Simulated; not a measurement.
# Rb4GeN2: one candidate of a structure search, part 4 of 4

The task: take a trial cell of Rb4GeN2 to zero force and stress.

DFT PBE, scalar-relativistic, plane waves, PAW. The steps go on from the part before.

## Step 6: Variant: structure, spin_polarized true

Input file input.yaml:

```yaml
crystal:
  lattice:
    - [1.647063221, -10.2867329026, 0.0]
    - [1.647063221, 10.2867329026, 0.0]
    - [0.0, 0.0, 10.2932365812]
  atoms:
    - { symbol: Rb, position: [0.1456914299, 0.8543085701, 0.5] }
    - { symbol: Rb, position: [0.8543085701, 0.1456914299, 0.5] }
    - { symbol: Rb, position: [0.0, 0.0, 0.790955757] }
    - { symbol: Rb, position: [0.0, 0.0, 0.209044243] }
    - { symbol: Ge, position: [0.5, 0.5, 0.5] }
    - { symbol: "N", position: [0.2500004716, 0.7499995284, 0.0] }
    - { symbol: "N", position: [0.7499995284, 0.2500004716, 0.0] }
basis:
  ecutwfc: 420
kpoints:
  mp_grid: { grid: [12, 12, 4] }
hamiltonian:
  xc: pbe
scf:
  occupations: { method: gaussian, width: 0.1 }
output:
  forces: true
  eigenvalues: true
  stress: true
magnetization:
  spin_polarized: true
```

The run is started by

```sh
$ dft run input.yaml --threads 1 --pin off --max-ram 2560MiB --backend cpu --events-out ev --progress --plain --runs-dir out
```

The log of the run (excerpt; [...] marks lines left out):

```text
Warning: RAYON_NUM_THREADS=1 ignored (pool sized by the plan → 1); use --threads N
[...]
Pseudopotentials: kind: paw
Pseudopotential: Rb, paw, valence charge 9, recommended cutoff 420 eV (normal), Rb.paw
Pseudopotential: Ge, paw, valence charge 14, recommended cutoff 420 eV (normal), Ge.paw
Pseudopotential: N, paw, valence charge 5, recommended cutoff 420 eV (normal), N.paw
Functional definition: PBE
[...]
Crystal: 7 atoms, lattice volume = 348.795 Å³
[...]
  atom   4  Rb     0.00000000    -0.00000000    -0.00316915
  atom   5  Ge     0.00000000     0.00000000     0.00000000
  atom   6  N      0.00000000     0.00001398    -0.00000000
  atom   7  N      0.00000000    -0.00001398     0.00000000
[...]
--- Stress (GPa, compression-positive) ---
       -0.035586       0.000000      -0.000000
        0.000000       0.004282       0.000000
       -0.000000       0.000000       0.023372
  P = ⅓ Tr σ = -0.0026 GPa (-0.026 kbar)
--- Band table (eV; the first three rows and the last of 258) ---
[...]
```

It took 5.8 min on 1 thread of Arm Neoverse V2, shared host; peak memory 2 GiB.

| run | ending | energy change | pressure (GPa) | gap (eV) | force (eV/Å) | cycles | time |
| --- | --- | --- | --- | --- | --- | --- | --- |
| step 5 | converged | 0 | 0.0 | 0.00 | 0.00 | - | 8.3 min |
| variant | converged | 0.0 meV/atom | 0.0 | 0.00 | 0.00 | 29 | 5.8 min |


## Step 7: What came out

This closing draws on all 4 parts. Changes of volume or cell count from the first structure of part 1.

| quantity | value |
| --- | --- |
| symmetry at the end (tolerance 0.05 Å) | space group Cmmm (No. 65) |
| conventional cell | a = 3.294 Å, b = 20.573 Å, c = 10.293 Å, α = 90.00°, β = 90.00°, γ = 90.00° |
| volume | 49.83 Å³/atom |
| energy over the elements (uncorrected; H, N, O, F and Cl as molecules) | +1.10 eV/atom |
| gap on the mesh | none (metal) |

What this shows: The space group Cmmm (No. 65) is kept, and the volume per atom grows by 44.1 % from the first guess. With a positive formation energy it can't be a ground state. No finished test with a distortion of lower symmetry is shown, so the end may be a saddle point.
